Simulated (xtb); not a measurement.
# GFN2-xTB run of B3NH5Cl (SMILES BNBBCl)

Aim: the vertical ionisation energy of B3NH5Cl at GFN2-xTB, from 2 runs. 

Program for the calculation: xtb 6.7.1 later snapshot.

### 1 Starting point

B3NH5Cl: 10 atoms, total charge 0, spin state singlet. SMILES: `BNBBCl`. The shape is that of a GFN2-xTB optimisation. This is one conformer, not always the lowest.

Bond lengths: B1–N2 1.408 Å, N2–B3 1.418 Å, B3–B4 1.668 Å, B4–Cl5 1.705 Å, B1–H6 1.171 Å, B1–H7 1.170 Å, N2–H8 1.012 Å, B3–H9 1.182 Å, B4–H10 1.182 Å. Some angles: B1–N2–B3 127.8°, N2–B3–B4 122.8°, B3–B4–Cl5 121.7°, B1–N2–H8 115.8°, B3–N2–H8 116.4°, N2–B1–H6 119.6°, N2–B1–H7 118.7°, N2–B3–H9 115.9°, B4–B3–H9 121.3°, B3–B4–H10 124.0°.

### 2 Energy and one-electron properties at GFN2-xTB

input.inp reads:

```
$cube
   step=0.5
$write
   density=true
$end
```

geom.xyz reads:

```xyz
10
start
B     -1.560740     0.000950    -0.522010
N     -0.744390    -0.660450     0.415810
B      0.622740    -0.417420     0.700780
B      1.513380     0.755630    -0.081850
Cl     2.386620     0.416870    -1.506610
H     -2.673230    -0.337400    -0.659620
H     -1.104450     0.882850    -1.139930
H     -1.188580    -1.402940     0.940990
H      1.104800    -1.099450     1.536490
H      1.643850     1.861340     0.315940
```

Run with:

```
$ xtb geom.xyz --input input.inp --gfn 2 > run.log 2> xtb.err
```

The program printed:

```text
* xtb version 6.7.1
[...]
          :  # basis functions                  31          :
[...]
          :  # electrons                        26          :
[...]
          :  Hamiltonian                  GFN2-xTB          :
[...]
          :  net charge                          0          :
          :  unpaired electrons                  0          :
[...]
   *** convergence criteria satisfied after 14 iterations ***
[...]
         ::                     SUMMARY                     ::
         :::::::::::::::::::::::::::::::::::::::::::::::::::::
         :: total energy             -13.785935428264 Eh    ::
         :: gradient norm              0.000738183704 Eh/a0 ::
         :: HOMO-LUMO gap              3.252620246526 eV    ::
         ::.................................................::
         :: SCC energy               -13.901224248936 Eh    ::
         :: -> isotropic ES            0.061444453997 Eh    ::
         :: -> anisotropic ES          0.006482450001 Eh    ::
         :: -> anisotropic XC         -0.002359364206 Eh    ::
         :: -> dispersion             -0.005428679431 Eh    ::
         :: repulsion energy           0.115288820672 Eh    ::
         :: add. restraining           0.000000000000 Eh    ::
         :: total charge              -0.000000000000 e     ::
         :::::::::::::::::::::::::::::::::::::::::::::::::::::
[...]
        13        2.0000           -0.3763858             -10.2420 (HOMO)
        14                         -0.2568542              -6.9894 (LUMO)
[...]
     #   Z          covCN         q      C6AA      α(0)
     1   5          2.724     0.248    17.713     7.052
     2   7          2.540    -0.259    26.742     7.680
     3   5          2.742     0.191    18.473     7.196
     4   5          2.716     0.252    17.667     7.046
     5  17          0.826    -0.220   106.022    15.752
     6   1          0.939    -0.101     5.585     3.695
     7   1          0.939    -0.099     5.527     3.676
     8   1          0.860     0.165     1.304     1.789
     9   1          0.935    -0.095     5.381     3.627
    10   1          0.935    -0.082     4.978     3.488
[...]
     #   Z sym  total        # sym  WBO       # sym  WBO       # sym  WBO
 ---------------------------------------------------------------------------
     1   5      3.321 --     2      1.296     6      0.975     7      0.969
     2   7      3.543 --     1      1.296     3      1.271     8      0.947
     3   5      3.351 --     2      1.271     4      1.017     9      0.954
     4   5      3.210 --     5      1.180     3      1.017    10      0.964
     5  17      1.232 --     4      1.180
     6   1      0.990 --     1      0.975
     7   1      0.990 --     1      0.969
     8   1      0.973 --     2      0.947
     9   1      0.991 --     3      0.954
    10   1      0.993 --     4      0.964
 ---------------------------------------------------------------------------
[...]
molecular dipole:
                 x           y           z       tot (Debye)
 q only:       -0.521      -0.273       0.702
   full:       -0.588      -0.397       0.745       2.615
molecular quadrupole (traceless):
[...]
          | TOTAL ENERGY              -13.785935428264 Eh   |
          | GRADIENT NORM               0.000738183704 Eh/α |
          | HOMO-LUMO GAP               3.252620246526 eV   |
           -------------------------------------------------
[...]
```

Standard error:

```text
normal termination of xtb
```

Wall time 0.17 s (1 thread of Arm Neoverse V2, shared host).

Atomic charges (e):

```csv
atom,Mulliken
B1,+0.247
N2,-0.259
B3,+0.191
B4,+0.252
Cl5,-0.220
H6,-0.101
H7,-0.099
H8,+0.165
H9,-0.095
H10,-0.082
```

### 3 The doublet cation

.CHRG reads:

```
1
```

.UHF reads:

```
1
```

detailed.inp reads:

```
$cube
   step=0.4
$write
   density=true
   spin density=true
$end
```

input.xyz reads:

```xyz
10
B3ClH5N
B     -1.560740     0.000950    -0.522010
N     -0.744390    -0.660450     0.415810
B      0.622740    -0.417420     0.700780
B      1.513380     0.755630    -0.081850
Cl     2.386620     0.416870    -1.506610
H     -2.673230    -0.337400    -0.659620
H     -1.104450     0.882850    -1.139930
H     -1.188580    -1.402940     0.940990
H      1.104800    -1.099450     1.536490
H      1.643850     1.861340     0.315940
```

Run with:

```
$ xtb input.xyz --input detailed.inp --gfn 2 --sp -P 1 > run.log
```

The program printed:

```text
* xtb version 6.7.1
[...]
          :  # basis functions                  31          :
[...]
          :  # electrons                        25          :
[...]
          :  Hamiltonian                  GFN2-xTB          :
[...]
          :  net charge                          1          :
          :  unpaired electrons                  1          :
[...]
   *** convergence criteria satisfied after 18 iterations ***
[...]
         ::                     SUMMARY                     ::
         :::::::::::::::::::::::::::::::::::::::::::::::::::::
         :: total energy             -13.301950264772 Eh    ::
         :: gradient norm              0.066244843294 Eh/a0 ::
         :: HOMO-LUMO gap              3.066369866786 eV    ::
         ::.................................................::
         :: SCC energy               -13.417239085444 Eh    ::
         :: -> isotropic ES            0.134886706585 Eh    ::
         :: -> anisotropic ES         -0.007395144396 Eh    ::
         :: -> anisotropic XC          0.000100670801 Eh    ::
         :: -> dispersion             -0.004299489161 Eh    ::
         :: repulsion energy           0.115288820672 Eh    ::
         :: add. restraining           0.000000000000 Eh    ::
         :: total charge               1.000000000000 e     ::
         :::::::::::::::::::::::::::::::::::::::::::::::::::::
[...]
        13        1.0314           -0.5877341             -15.9931 (HOMO)
        14                         -0.4750470             -12.9267 (LUMO)
[...]
     #   Z          covCN         q      C6AA      α(0)
     1   5          2.724     0.241    17.809     7.071
     2   7          2.540    -0.200    25.379     7.482
     3   5          2.742     0.223    18.018     7.107
     4   5          2.716     0.252    17.663     7.045
     5  17          0.826     0.119    95.623    14.959
     6   1          0.939     0.004     2.980     2.699
     7   1          0.939    -0.015     3.330     2.853
     8   1          0.860     0.243     0.911     1.495
     9   1          0.935     0.045     2.382     2.413
    10   1          0.935     0.088     1.897     2.154
[...]
     #   Z sym  total        # sym  WBO       # sym  WBO       # sym  WBO
 ---------------------------------------------------------------------------
     1   5      3.238 --     2      1.231     6      0.932     7      0.916
     2   7      3.587 --     3      1.401     1      1.231     8      0.882
     3   5      3.354 --     2      1.401     9      0.889     4      0.811
     4   5      3.242 --     5      1.428    10      0.887     3      0.811
     5  17      1.683 --     4      1.428
     6   1      0.981 --     1      0.932
     7   1      0.985 --     1      0.916
     8   1      0.938 --     2      0.882
     9   1      0.991 --     3      0.889
    10   1      0.980 --     4      0.887
 ---------------------------------------------------------------------------
[...]
molecular dipole:
                 x           y           z       tot (Debye)
 q only:        0.923       0.072       0.166
   full:        1.239      -0.096      -0.155       3.183
molecular quadrupole (traceless):
[...]
          | TOTAL ENERGY              -13.301950264772 Eh   |
          | GRADIENT NORM               0.066244843294 Eh/α |
          | HOMO-LUMO GAP               3.066369866786 eV   |
           -------------------------------------------------
[...]
```

Standard error:

```text
normal termination of xtb
```

It took 0.35 s on 1 thread of Arm Neoverse V2, shared host.

Atomic charges (e):

```csv
atom,Mulliken
B1,+0.241
N2,-0.200
B3,+0.223
B4,+0.252
Cl5,+0.119
H6,+0.004
H7,-0.015
H8,+0.243
H9,+0.045
H10,+0.088
```

### 4 Outcome

Level: GFN2-xTB.

| quantity | value |
| --- | --- |
| singlet B3NH5Cl: total energy | -13.78594 Eh |
| singlet B3NH5Cl: dipole moment | 2.62 D |
| singlet B3NH5Cl: HOMO energy | -10.24 eV |
| singlet B3NH5Cl: LUMO energy | -6.99 eV |
| singlet B3NH5Cl: HOMO–LUMO gap | 3.25 eV |
| singlet B3NH5Cl: dispersion energy | -14.25 kJ/mol |
| singlet B3NH5Cl: mean polarisability (D4 model) | 61.0 bohr³ |
| doublet cation: total energy | -13.30195 Eh |
| doublet cation: HOMO energy (partly filled) | -15.99 eV |
| doublet cation: LUMO energy | -12.93 eV |
| doublet cation: dispersion energy | -11.29 kJ/mol |
| doublet cation: mean polarisability (D4 model) | 55.3 bohr³ |
| vertical ionisation energy (to the doublet cation) | 13.170 eV |

**Reading.** The vertical ionisation energy comes to 13.17 eV (304 kcal/mol). No empirical shift is applied, and without it xTB methods put this difference several eV too high. Mulliken charges (singlet B3NH5Cl) run from -0.26 on N2 to +0.25 on B4. Mulliken charges (doublet cation) run from -0.20 on N2 to +0.25 on B4.
